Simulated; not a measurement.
# RbIr3: a trial structure relaxed

Aim: relax RbIr3 from this start, BiF3 (D0_3) type (Fm-3m, No. 225), and see where it ends.

Method: DFT PBE, scalar-relativistic, plane waves, PAW.

### Step 1. The starting structure

It takes space group Fm-3m (No. 225, cubic). Conventional cell: a = 7.188 Å, b = 7.188 Å, c = 7.188 Å, α = 90.00°, β = 90.00°, γ = 90.00°. Rb (site symmetry m-3m) has 8 Ir at 3.11 Å as nearest neighbours. Around Ir (site symmetry m-3m) lie 8 Ir at 3.11 Å. Ir (site symmetry -43m) has 4 Rb at 3.11 Å and 4 Ir at 3.11 Å as nearest neighbours.

As a file:

```xyz
4
Lattice="0.0000 3.5942 3.5942 3.5942 0.0000 3.5942 3.5942 3.5942 0.0000" Properties=species:S:1:pos:R:3 pbc="T T T"
Rb    0.0000    0.0000    0.0000
Ir    3.5942    3.5942    3.5942
Ir    1.7971    1.7971    1.7971
Ir    5.3913    5.3913    5.3913
```

### Step 2. Probe: one point at the start

Input file input.yaml:

```yaml
crystal:
  lattice:
    - [0.0, 3.5941959123, 3.5941959123]
    - [3.5941959123, 0.0, 3.5941959123]
    - [3.5941959123, 3.5941959123, 0.0]
  atoms:
    - { symbol: Rb, position: [0.0, 0.0, 0.0] }
    - { symbol: Ir, position: [0.5, 0.5, 0.5] }
    - { symbol: Ir, position: [0.25, 0.25, 0.25] }
    - { symbol: Ir, position: [0.75, 0.75, 0.75] }
basis:
  ecutwfc: 420
kpoints:
  mp_grid: { grid: [4, 4, 4] }
hamiltonian:
  xc: pbe
scf:
  occupations: { method: gaussian, width: 0.1 }
  lower_state_search: "off"
output:
  forces: true
  stress: true
  eigenvalues: true
```

On the command line:

```console
$ dft run input.yaml --threads 1 --pin off --max-ram 2560MiB --backend cpu --events-out ev --progress --plain --runs-dir out
```

Log, shortened:

```text
[...]
SCF converged after 7 iterations
Free energy (F): -39065.110927 eV
[...]
E sigma→0 (E₀):  -39065.075104 eV
Entropy (-TS):   -0.071647 eV (-17.912 meV/atom)
Fermi energy:    12.436556 eV
[...]
--- Forces (eV/Å), atoms counted from 1 ---
  atom   1  Rb    -0.00000000    -0.00000000     0.00000000
  atom   2  Ir     0.00000000    -0.00000000     0.00000000
  atom   3  Ir    -0.00000000     0.00000000    -0.00000000
  atom   4  Ir    -0.00000000     0.00000000    -0.00000000
[...]
--- Stress (GPa, compression-positive) ---
      -18.078714      -0.000000       0.000000
       -0.000000     -18.078714       0.000000
       -0.000000       0.000000     -18.078714
  P = ⅓ Tr σ = -18.0787 GPa (-180.787 kbar)
--- Band table (eV; the first three rows and the last of 8) ---
[...]
```

It took 0.88 s on 1 thread of Intel Xeon 6975P-C (Granite Rapids), shared host; peak memory 0.36 GiB.

From the probe: pressure -18.1 GPa, largest force 0.00 eV/Å, gap on this mesh none (metal). Stress or forces are large, so a loose relaxation on a coarse mesh comes first.

### Step 3. A loose first relaxation

Edit input.yaml of step 2 so:

```diff
@@ -23 +23,6 @@
   eigenvalues: true
+relax:
+  adjacent_minimum: "off"
+  f_tol: 0.04
+  max_steps: 70
+  cell: { stress_tol: 0.4 }
```

On the command line:

```console
$ dft run input.yaml --threads 1 --pin off --max-ram 2560MiB --backend cpu --events-out ev --progress --plain --runs-dir out
```

Log:

```text
Warning: RAYON_NUM_THREADS=1 ignored (pool sized by the plan → 1); use --threads N
Engine: dft, x86_64-unknown-linux-gnu
Pseudopotentials: kind: paw
Pseudopotential: Rb, paw, valence charge 9, recommended cutoff 420 eV (normal), Rb.paw
Pseudopotential: Ir, paw, valence charge 17, recommended cutoff 420 eV (normal), Ir.paw
Functional definition: PBE
  parameter kappa = 0.804
  parameter beta = 0.06672455060314922
  exchange = pbe_x(kappa = kappa, mu = beta*pi^2/3)
  correlation = pbe_c(beta = beta)
Crystal: 4 atoms, lattice volume = 92.861 Å³
Basis set: ecut = 420 eV, 1837 PW (Γ), exchange–correlation on 72×72×72 points (8 copies of the dense FFT grid, shifted against one another)
Bands: 36, of which v1, the nominal top of the filled ones, is band 30 counted from 1 (29 counted from 0)
Symmetry: 48 space group operations
Space group: Fm-3m (ITA 225), of the structure as read, at distance tolerance 4.5e-5 Å
k-points: 8 of 64
Non-local potential: Rb, projectors of the file, l = 0: 3, l = 1: 2, l = 2: 2
Non-local potential: Ir, projectors of the file, l = 0: 3, l = 1: 2, l = 2: 2, l = 3: 1
PAW form: soft (Blöchl's): semilocal exchange-correlation on the pseudo side does not see the compensation charge
PAW one-centre angular grid: Rb, 110 points (default); XC on 64 Gauss nodes
PAW one-centre angular grid: Ir, 590 points (default); XC on 64 Gauss nodes
Initial density: superposition of atomic densities (neutral atoms: chi_scale 0, normalization atom), corrected by the library's trained network
Initial wavefunctions: pseudopotential atomic-orbital guess
Functional: x = pbe(κ = 0.804, μ = 0.2195149727645171), c = pbe(β = 0.06672455060314922)
SCF iter   1: F=—  HF=-39065.112530 eV  |F-HF|=—  |Δ(HF+E_count)|=         —  Δρ=8.19e-3  dr2=1.67e-2  ethr=1.77e-3  ⟨swp⟩=5.9  Hψ=1120  notcnv=0
preconditioner: auto → Kerker (q_TF=auto, 2.537 Å⁻¹)  [metal: Δε(μ)=0.032 eV  Ē_g=5.128 eV  σ=0.100 eV  W_gap=0.18  n_scr=26 (ndim 8)  ℏωp=22.5 eV  f_vac=0.000  D(μ)=14.03/eV (n_scr^D=228)]
SCF iter   2: F=—  HF=-39065.111498 eV  |F-HF|=—  |Δ(HF+E_count)|=   1.03e-3  Δρ=4.11e-3  dr2=4.93e-3  ethr=2.78e-5  ⟨swp⟩=1.5  Hψ=359  notcnv=0
SCF iter   3: F=—  HF=-39065.110991 eV  |F-HF|=—  |Δ(HF+E_count)|=   5.08e-4  Δρ=4.11e-4  dr2=2.76e-4  ethr=8.21e-6  ⟨swp⟩=2.1  Hψ=396  notcnv=0
SCF iter   4: F=—  HF=-39065.110949 eV  |F-HF|=—  |Δ(HF+E_count)|=   4.11e-5  Δρ=1.80e-4  dr2=5.33e-5  ethr=4.60e-7  ⟨swp⟩=2.1  Hψ=363  notcnv=0
SCF iter   5: F=—  HF=-39065.110927 eV  |F-HF|=—  |Δ(HF+E_count)|=   2.21e-5  Δρ=6.41e-5  dr2=3.39e-6  ethr=8.89e-8  ⟨swp⟩=2.1  Hψ=406  notcnv=0
SCF iter   6: F=—  HF=-39065.110927 eV  |F-HF|=—  |Δ(HF+E_count)|=   1.55e-7  Δρ=1.23e-5  dr2=1.29e-7  ethr=5.66e-9  ⟨swp⟩=2.1  Hψ=402  notcnv=0
SCF iter   7: F=-39065.110927 eV  HF=-39065.110927 eV  |F-HF|=4.43e-9  |Δ(HF+E_count)|=   4.29e-8  Δρ=3.34e-6  dr2=1.12e-8  ethr=1.67e-10  ⟨swp⟩=5.9  Hψ=1128  notcnv=0
SCF 1 converged in 7 iterations: F = -39065.110927 eV  dr2 = 1.12e-8
relax step   1: F+E_penalty+E_count = -39065.11092720 eV  Δ(F+E_penalty+E_count) = +0.000e0 eV  max|allowed force component| = 2.544e-17 eV/Å  Δτ_max = 0.0000 Å  P = -18.079 GPa  Ω = 92.861 Å³  (7 SCF iters, dr2 threshold 1.00e-7 eV, accepted)
Crystal: 4 atoms, lattice volume = 79.932 Å³
Basis set: ecut = 420 eV, 1471 PW (Γ), exchange–correlation on 72×72×72 points (8 copies of the dense FFT grid, shifted against one another)
Initial density: handed on by an earlier stage of this run
Initial wavefunctions: those handed on with the density
iter 1 solved again at ethr=2.30e-4 eV; its pass at ethr=3.10e-3 eV (dr2=1.38e-1 eV) is discarded
SCF iter   1: F=—  HF=-39066.397491 eV  |F-HF|=—  |Δ(HF+E_count)|=         —  Δρ=1.12e-2  dr2=1.38e-1  ethr=2.30e-4  ⟨swp⟩=1.0  Hψ=1545  notcnv=0
preconditioner: auto → Kerker (q_TF=auto, 2.601 Å⁻¹)  [metal: Δε(μ)=0.026 eV  Ē_g=5.760 eV  σ=0.100 eV  W_gap=0.15  n_scr=26 (ndim 8)  ℏωp=24.2 eV  f_vac=0.000  D(μ)=11.09/eV (n_scr^D=168)]
SCF iter   2: F=—  HF=-39066.383408 eV  |F-HF|=—  |Δ(HF+E_count)|=   1.41e-2  Δρ=5.63e-3  dr2=3.69e-2  ethr=2.30e-4  ⟨swp⟩=1.0  Hψ=288  notcnv=0
SCF iter   3: F=—  HF=-39066.378589 eV  |F-HF|=—  |Δ(HF+E_count)|=   4.82e-3  Δρ=8.13e-4  dr2=8.06e-4  ethr=6.16e-5  ⟨swp⟩=1.9  Hψ=314  notcnv=0
SCF iter   4: F=—  HF=-39066.378428 eV  |F-HF|=—  |Δ(HF+E_count)|=   1.61e-4  Δρ=2.24e-4  dr2=6.51e-5  ethr=1.34e-6  ⟨swp⟩=2.4  Hψ=413  notcnv=0
SCF iter   5: F=—  HF=-39066.378430 eV  |F-HF|=—  |Δ(HF+E_count)|=   1.53e-6  Δρ=4.32e-5  dr2=2.59e-6  ethr=1.08e-7  ⟨swp⟩=2.0  Hψ=391  notcnv=0
SCF iter   6: F=-39066.378430 eV  HF=-39066.378430 eV  |F-HF|=4.49e-8  |Δ(HF+E_count)|=   1.57e-7  Δρ=9.18e-6  dr2=9.08e-8  ethr=6.67e-10  ⟨swp⟩=6.9  Hψ=1215  notcnv=0
SCF 2 converged in 6 iterations: F = -39066.378430 eV  dr2 = 9.08e-8
relax step   2: F+E_penalty+E_count = -39066.37842962 eV  Δ(F+E_penalty+E_count) = -1.268e0 eV  max|allowed force component| = 1.480e-16 eV/Å  Δτ_max = 0.0000 Å  P = -11.854 GPa  Ω = 79.932 Å³  energy of the carried Pulay correction = +2.596e-3 eV  (6 SCF iters, dr2 threshold 4.00e-7 eV, accepted)
Crystal: 4 atoms, lattice volume = 68.262 Å³
Basis set: ecut = 420 eV, 1363 PW (Γ), exchange–correlation on 72×72×72 points (8 copies of the dense FFT grid, shifted against one another)
iter 1 solved again at ethr=9.48e-5 eV; its pass at ethr=3.10e-3 eV (dr2=5.69e-2 eV) is discarded
SCF iter   1: F=—  HF=-39066.709599 eV  |F-HF|=—  |Δ(HF+E_count)|=         —  Δρ=8.67e-3  dr2=5.69e-2  ethr=9.48e-5  ⟨swp⟩=1.0  Hψ=1555  notcnv=0
preconditioner: auto → Kerker (q_TF=auto, 2.670 Å⁻¹)  [metal: Δε(μ)=0.037 eV  Ē_g=7.860 eV  σ=0.100 eV  W_gap=0.20  n_scr=14 (ndim 8)  ℏωp=27.0 eV  f_vac=0.000  D(μ)=8.13/eV (n_scr^D=112)]
SCF iter   2: F=—  HF=-39066.700804 eV  |F-HF|=—  |Δ(HF+E_count)|=   8.79e-3  Δρ=4.78e-3  dr2=2.00e-2  ethr=9.48e-5  ⟨swp⟩=1.0  Hψ=288  notcnv=0
SCF iter   3: F=—  HF=-39066.695291 eV  |F-HF|=—  |Δ(HF+E_count)|=   5.51e-3  Δρ=9.81e-4  dr2=1.22e-3  ethr=3.33e-5  ⟨swp⟩=2.2  Hψ=388  notcnv=0
SCF iter   4: F=—  HF=-39066.694946 eV  |F-HF|=—  |Δ(HF+E_count)|=   3.45e-4  Δρ=2.90e-4  dr2=5.32e-5  ethr=2.03e-6  ⟨swp⟩=2.0  Hψ=410  notcnv=0
SCF iter   5: F=—  HF=-39066.694928 eV  |F-HF|=—  |Δ(HF+E_count)|=   1.74e-5  Δρ=3.89e-5  dr2=1.52e-6  ethr=8.87e-8  ⟨swp⟩=2.2  Hψ=408  notcnv=0
SCF iter   6: F=-39066.694928 eV  HF=-39066.694928 eV  |F-HF|=2.61e-8  |Δ(HF+E_count)|=   5.92e-8  Δρ=7.83e-6  dr2=4.85e-8  ethr=6.67e-10  ⟨swp⟩=6.9  Hψ=1219  notcnv=0
SCF 3 converged in 6 iterations: F = -39066.694928 eV  dr2 = 4.85e-8
relax step   3: F+E_penalty+E_count = -39066.69492824 eV  Δ(F+E_penalty+E_count) = -3.165e-1 eV  max|allowed force component| = 2.729e-16 eV/Å  Δτ_max = 0.0000 Å  P = +6.424 GPa  Ω = 68.262 Å³  energy of the carried Pulay correction = +5.299e-3 eV  (6 SCF iters, dr2 threshold 4.00e-7 eV, accepted)
Crystal: 4 atoms, lattice volume = 71.468 Å³
Basis set: ecut = 420 eV, 1411 PW (Γ), exchange–correlation on 72×72×72 points (8 copies of the dense FFT grid, shifted against one another)
iter 1 solved again at ethr=7.34e-6 eV; its pass at ethr=3.10e-3 eV (dr2=4.40e-3 eV) is discarded
SCF iter   1: F=—  HF=-39066.749945 eV  |F-HF|=—  |Δ(HF+E_count)|=         —  Δρ=2.32e-3  dr2=4.56e-3  ethr=7.34e-6  ⟨swp⟩=1.8  Hψ=1469  notcnv=0
preconditioner: auto → Kerker (q_TF=auto, 2.650 Å⁻¹)  [metal: Δε(μ)=0.062 eV  Ē_g=6.380 eV  σ=0.100 eV  W_gap=0.33  n_scr=14 (ndim 8)  ℏωp=25.6 eV  f_vac=0.000  D(μ)=8.21/eV (n_scr^D=112)]
SCF iter   2: F=—  HF=-39066.749212 eV  |F-HF|=—  |Δ(HF+E_count)|=   7.33e-4  Δρ=1.33e-3  dr2=1.81e-3  ethr=7.34e-6  ⟨swp⟩=1.0  Hψ=288  notcnv=0
SCF iter   3: F=—  HF=-39066.748649 eV  |F-HF|=—  |Δ(HF+E_count)|=   5.64e-4  Δρ=3.10e-4  dr2=1.26e-4  ethr=3.02e-6  ⟨swp⟩=2.2  Hψ=408  notcnv=0
SCF iter   4: F=—  HF=-39066.748610 eV  |F-HF|=—  |Δ(HF+E_count)|=   3.89e-5  Δρ=9.51e-5  dr2=5.89e-6  ethr=2.10e-7  ⟨swp⟩=2.0  Hψ=418  notcnv=0
iter 5 did not close the SCF: its close was put off for the readings that it lacked (scf_convergence_deferred on its scf_iter line)
SCF iter   5: F=-39066.748609 eV  HF=-39066.748609 eV  |F-HF|=3.03e-8  |Δ(HF+E_count)|=   6.30e-7  Δρ=1.26e-5  dr2=1.38e-7  ethr=9.81e-9  ⟨swp⟩=2.1  Hψ=395  notcnv=0
SCF iter   6: F=-39066.748609 eV  HF=-39066.748609 eV  |F-HF|=1.19e-9  |Δ(HF+E_count)|=   3.13e-8  Δρ=2.59e-6  dr2=4.28e-9  ethr=2.30e-10  ⟨swp⟩=3.1  Hψ=1041  notcnv=0
SCF 4 converged in 6 iterations: F = -39066.748609 eV  dr2 = 4.28e-9
relax step   4: F+E_penalty+E_count = -39066.74860932 eV  Δ(F+E_penalty+E_count) = -5.368e-2 eV  max|allowed force component| = 1.665e-16 eV/Å  Δτ_max = 0.0000 Å  P = -0.645 GPa  Ω = 71.468 Å³  energy of the carried Pulay correction = +4.518e-3 eV  (6 SCF iters, dr2 threshold 4.00e-7 eV, accepted)
Crystal: 4 atoms, lattice volume = 71.138 Å³
iter 1 solved again at ethr=7.26e-8 eV; its pass at ethr=3.10e-3 eV (dr2=4.36e-5 eV) is discarded
SCF iter   1: F=—  HF=-39066.749377 eV  |F-HF|=—  |Δ(HF+E_count)|=         —  Δρ=2.42e-4  dr2=4.87e-5  ethr=7.26e-8  ⟨swp⟩=3.1  Hψ=1339  notcnv=0
preconditioner: auto → Kerker (q_TF=auto, 2.652 Å⁻¹)  [metal: Δε(μ)=0.055 eV  Ē_g=7.635 eV  σ=0.100 eV  W_gap=0.29  n_scr=14 (ndim 8)  ℏωp=26.4 eV  f_vac=0.000  D(μ)=8.17/eV (n_scr^D=112)]
SCF iter   2: F=—  HF=-39066.749369 eV  |F-HF|=—  |Δ(HF+E_count)|=   7.86e-6  Δρ=1.37e-4  dr2=1.83e-5  ethr=7.26e-8  ⟨swp⟩=1.0  Hψ=288  notcnv=0
SCF iter   3: F=—  HF=-39066.749364 eV  |F-HF|=—  |Δ(HF+E_count)|=   5.36e-6  Δρ=3.05e-5  dr2=1.24e-6  ethr=3.05e-8  ⟨swp⟩=2.5  Hψ=423  notcnv=0
iter 4 did not close the SCF: its close was put off for the readings that it lacked (scf_convergence_deferred on its scf_iter line)
SCF iter   4: F=-39066.749363 eV  HF=-39066.749363 eV  |F-HF|=2.13e-8  |Δ(HF+E_count)|=   3.54e-7  Δρ=9.09e-6  dr2=5.47e-8  ethr=2.07e-9  ⟨swp⟩=2.0  Hψ=415  notcnv=0
iter 5 did not close the SCF: its close was put off for the readings that it lacked (scf_convergence_deferred on its scf_iter line)
SCF iter   5: F=-39066.749363 eV  HF=-39066.749363 eV  |F-HF|=4.22e-10  |Δ(HF+E_count)|=   5.52e-9  Δρ=1.24e-6  dr2=1.43e-9  ethr=9.12e-11  ⟨swp⟩=2.1  Hψ=394  notcnv=0
SCF iter   6: F=-39066.749363 eV  HF=-39066.749363 eV  |F-HF|=2.18e-11  |Δ(HF+E_count)|=  2.84e-10  Δρ=2.64e-7  dr2=4.35e-11  ethr=2.39e-12  ⟨swp⟩=1.1  Hψ=737  notcnv=0
SCF 5 converged in 6 iterations: F = -39066.749363 eV  dr2 = 4.35e-11
relax step   5: F+E_penalty+E_count = -39066.74936335 eV  Δ(F+E_penalty+E_count) = -7.540e-4 eV  max|allowed force component| = 1.943e-16 eV/Å  Δτ_max = 0.0000 Å  P = -0.007 GPa  Ω = 71.138 Å³  energy of the carried Pulay correction = +4.597e-3 eV  (6 SCF iters, dr2 threshold 4.00e-7 eV, accepted)
Basis set: ecut = 420 eV, 1411 PW (Γ), exchange–correlation on 64×64×64 points (8 copies of the dense FFT grid, shifted against one another)
Initial wavefunctions: pseudopotential atomic-orbital guess (no wavefunctions were taken with the density)
iter 1 solved again at ethr=3.28e-7 eV; its pass at ethr=3.10e-3 eV (dr2=1.97e-4 eV) is discarded
SCF iter   1: F=—  HF=-39066.743205 eV  |F-HF|=—  |Δ(HF+E_count)|=         —  Δρ=6.32e-4  dr2=3.97e-5  ethr=3.28e-7  ⟨swp⟩=3.1  Hψ=1845  notcnv=0
preconditioner: auto → Kerker (q_TF=auto, 2.652 Å⁻¹)  [metal: Δε(μ)=0.056 eV  Ē_g=7.636 eV  σ=0.100 eV  W_gap=0.30  n_scr=14 (ndim 8)  ℏωp=26.4 eV  f_vac=0.000  D(μ)=8.16/eV (n_scr^D=112)]
SCF iter   2: F=—  HF=-39066.743221 eV  |F-HF|=—  |Δ(HF+E_count)|=   1.57e-5  Δρ=3.30e-4  dr2=1.03e-5  ethr=6.62e-8  ⟨swp⟩=2.0  Hψ=529  notcnv=0
SCF iter   3: F=—  HF=-39066.743228 eV  |F-HF|=—  |Δ(HF+E_count)|=   7.62e-6  Δρ=1.32e-5  dr2=2.31e-8  ethr=1.71e-8  ⟨swp⟩=3.0  Hψ=530  notcnv=0
SCF iter   4: F=—  HF=-39066.743223 eV  |F-HF|=—  |Δ(HF+E_count)|=   5.22e-6  Δρ=2.21e-6  dr2=2.25e-9  ethr=3.85e-11  ⟨swp⟩=2.0  Hψ=400  notcnv=0
iter 5 did not close the SCF: its close was put off for the readings that it lacked (scf_convergence_deferred on its scf_iter line)
SCF iter   5: F=-39066.743223 eV  HF=-39066.743223 eV  |F-HF|=0.00e0  |Δ(HF+E_count)|=  9.46e-11  Δρ=2.32e-7  dr2=1.59e-11  ethr=3.74e-12  ⟨swp⟩=2.0  Hψ=365  notcnv=0
SCF iter   6: F=-39066.743223 eV  HF=-39066.743223 eV  |F-HF|=1.46e-11  |Δ(HF+E_count)|=  1.46e-11  Δρ=5.76e-8  dr2=1.16e-12  ethr=1.00e-12  ⟨swp⟩=2.0  Hψ=792  notcnv=0
SCF 6 converged in 6 iterations: F = -39066.743223 eV  dr2 = 1.16e-12
relax step   6: F+E_penalty+E_count = -39066.74322328 eV  Δ(F+E_penalty+E_count) = +6.140e-3 eV  max|allowed force component| = 2.313e-16 eV/Å  Δτ_max = 0.0000 Å  P = -0.012 GPa  Ω = 71.138 Å³  stress off target by 1.16e-2 GPa  SCF on the basis re-selected at this cell (its energy is not comparable with the rows above)  (6 SCF iters)
basis re-selected at this cell: Δ(F+E_penalty+E_count) = +6.140e-3 eV, ΔP = -0.004 GPa vs the last step (what re-selecting the basis moved, of the pressure what is left beyond the Pulay correction that the steps carried, after the strain that the cell walked since its last selection, with what the two solves' SCF thresholds leave and, on support functions, any second-order correction that the steps lacked; it is no measure of the basis error at this ecutwfc). The dense FFT grid was sized anew with the basis: this SCF ran on 32×32×32 points, the steps before it on 36×36×36, so part of this shift can come from that change (see relax.cell in the input reference). This SCF's stress stands 1.16e-2 GPa from its target on what of the cell is left free (relax.cell.stress_tol is 4.00e-1 GPa) and its largest allowed force component is 2.31e-16 eV/Å (relax.f_tol is 4.00e-2 eV/Å): within both
SCF converged after 6 iterations
Free energy (F): -39066.743223 eV
Harris-Foulkes:  -39066.743223 eV  (|F-HF|=1.46e-11)
Internal energy: -39066.702419 eV  (E = F + TS)
E sigma→0 (E₀):  -39066.722821 eV
Entropy (-TS):   -0.040805 eV (-10.201 meV/atom)
Fermi energy:    18.021512 eV
--- Per-component energies (eV) ---
  E_band       = -531.943314
  E_kinetic    = 2064.812077
  E_local      = -4661.071908  (includes V_loc(G=0)·N_el)
  E_nonlocal   = 398.123926
  E_hartree    = 1717.291810
  E_xc         = -931.719064
  E_vxc        = -1033.446108  (∫ρ·V_xc dr)
  E_paw        = -30289.901809  (= ΣΔE_a)
  E_vpaw       = -734.945093  (= ΣTr[D̂ρ^β])
  E_aug_tail   = 0.000196  (compensation charges beyond the density's cutoff)
  E_ewald      = -7364.237645
  E_smearing   = -0.040805  (= −TS)
  E_closure    = 0.000000  (closes the sum)
  Σ components = -39066.743223   (vs F -39066.743223, Δ=0.00e0)
--- Forces (eV/Å), atoms counted from 1 ---
  atom   1  Rb    -0.00000000     0.00000000    -0.00000000
  atom   2  Ir     0.00000000     0.00000000     0.00000000
  atom   3  Ir     0.00000000    -0.00000000    -0.00000000
  atom   4  Ir    -0.00000000     0.00000000     0.00000000
  max |Σ_I F_I| component: 9.25e-17 eV/Å
--- Stress (GPa, compression-positive) ---
       -0.011577       0.000000      -0.000000
        0.000000      -0.011577      -0.000000
       -0.000000       0.000000      -0.011577
  P = ⅓ Tr σ = -0.0116 GPa (-0.116 kbar)
--- Band table (eV; the first three rows and the last of 8) ---
  k-point 0: bands = ["-73.9097", "-73.5271", "-73.5241", "-30.7794", "-30.7794", "-30.7794", "-30.4612", "-30.4612", "-30.4612", "-30.3954", "-30.3954", "-30.3954", "-8.3537", "6.9370", "6.9370", "6.9370", "10.9949", "13.3893", "13.3893", "14.8611", "14.8611", "14.8611", "15.9787", "15.9787", "15.9787", "17.2006", "17.2006", "17.2006", "17.7257", "17.7257", "18.0961", "18.0961", "22.1717", "23.0992", "23.0992", "23.0992"]
  k-point 1: bands = ["-73.9095", "-73.5268", "-73.5246", "-30.7846", "-30.7846", "-30.7782", "-30.4519", "-30.4519", "-30.4414", "-30.4176", "-30.3994", "-30.3994", "-8.3329", "6.6505", "6.9290", "6.9290", "12.2420", "13.9464", "13.9464", "14.2160", "14.6869", "14.6869", "15.6484", "15.8202", "15.8202", "16.8201", "16.8201", "17.3313", "17.6647", "17.6647", "18.2918", "18.2918", "19.5978", "22.5370", "22.5370", "23.5717"]
  k-point 2: bands = ["-73.9092", "-73.5259", "-73.5257", "-30.7897", "-30.7897", "-30.7748", "-30.4414", "-30.4413", "-30.4413", "-30.4224", "-30.4050", "-30.4050", "-8.3125", "6.4651", "6.9234", "6.9234", "13.7595", "14.3805", "14.3805", "14.5325", "14.5837", "15.2505", "15.2505", "15.5794", "15.5794", "15.8554", "15.8554", "16.0958", "17.6022", "17.6022", "18.5133", "18.5133", "19.4031", "22.0702", "22.0702", "23.8745"]
  k-point 7: bands = ["-73.9091", "-73.5259", "-73.5259", "-30.8029", "-30.7790", "-30.7790", "-30.4681", "-30.4197", "-30.4167", "-30.4167", "-30.4144", "-30.4144", "-8.3028", "6.7251", "6.7251", "6.9486", "13.1241", "13.7510", "13.7510", "14.6168", "14.7042", "15.2466", "15.2466", "16.1594", "16.1594", "16.2567", "16.3423", "16.8250", "17.8449", "17.8449", "18.6539", "19.3563", "19.3695", "19.9033", "19.9033", "24.5403"]
--- Relaxed structure (5 steps of the walk, 5 accepted, 1 SCFs on fresh bases) ---
  F+E_penalty+E_count = -39066.74322328 eV   max|allowed force component| = 2.313e-16 eV/Å   (the final SCF, on the basis selected at the relaxed cell)
  cell:  # Å, volume = 71.1380 Å³
    - [1.1400893296157539e-33, 3.28869737484356, 3.28869737484356]
    - [3.28869737484356, 1.133720440063903e-33, 3.28869737484356]
    - [3.28869737484356, 3.28869737484356, -1.9107645123358483e-35]
  atoms:
    - { symbol: Rb, position: [5.400307382898586e-34, -3.296001560311747e-34, -2.4029274711502234e-34] }
    - { symbol: Ir, position: [0.5, 0.5, 0.5] }
    - { symbol: Ir, position: [0.25, 0.25, 0.25] }
    - { symbol: Ir, position: [0.75, 0.75, 0.75] }
```

It took 5.1 s on 1 thread of Intel Xeon 6975P-C (Granite Rapids), shared host; peak memory 0.38 GiB.

Step by step:

| step | E - E(step 1) (eV/cell) | largest force component (eV/Å) | pressure (GPa) | volume (Å³) |
| --- | --- | --- | --- | --- |
| 1 | 0.0000 | 0.0000 | -18.08 | 92.86 |
| 2 | -1.2675 | 0.0000 | -11.85 | 79.93 |
| 3 | -1.5840 | 0.0000 | 6.42 | 68.26 |
| 4 | -1.6377 | 0.0000 | -0.64 | 71.47 |
| 5 | -1.6384 | 0.0000 | -0.01 | 71.14 |
| 6 | -1.6323 | 0.0000 | -0.01 | 71.14 |

Step 1 is the start. Step 6 repeats the geometry before it on a plane-wave basis chosen anew for that cell, so its energy need not be comparable with the rows above.

Lengths and angles in the start's conventional setting:

|  | before | after | change |
| --- | --- | --- | --- |
| a (Å) | 7.188 | 6.577 | -8.5 % |
| b (Å) | 7.188 | 6.577 | -8.5 % |
| c (Å) | 7.188 | 6.577 | -8.5 % |
| volume (Å³/atom) | 23.22 | 17.78 | -23.4 % |
| shortest distance (Å) | 3.113 | 2.848 | -8.5 % |
| space group (0.01 Å) | Fm-3m | Fm-3m | same |

The run keeps the 48 symmetry operations of the start, so it could not have lowered the symmetry.

[end of part 1 of 2]
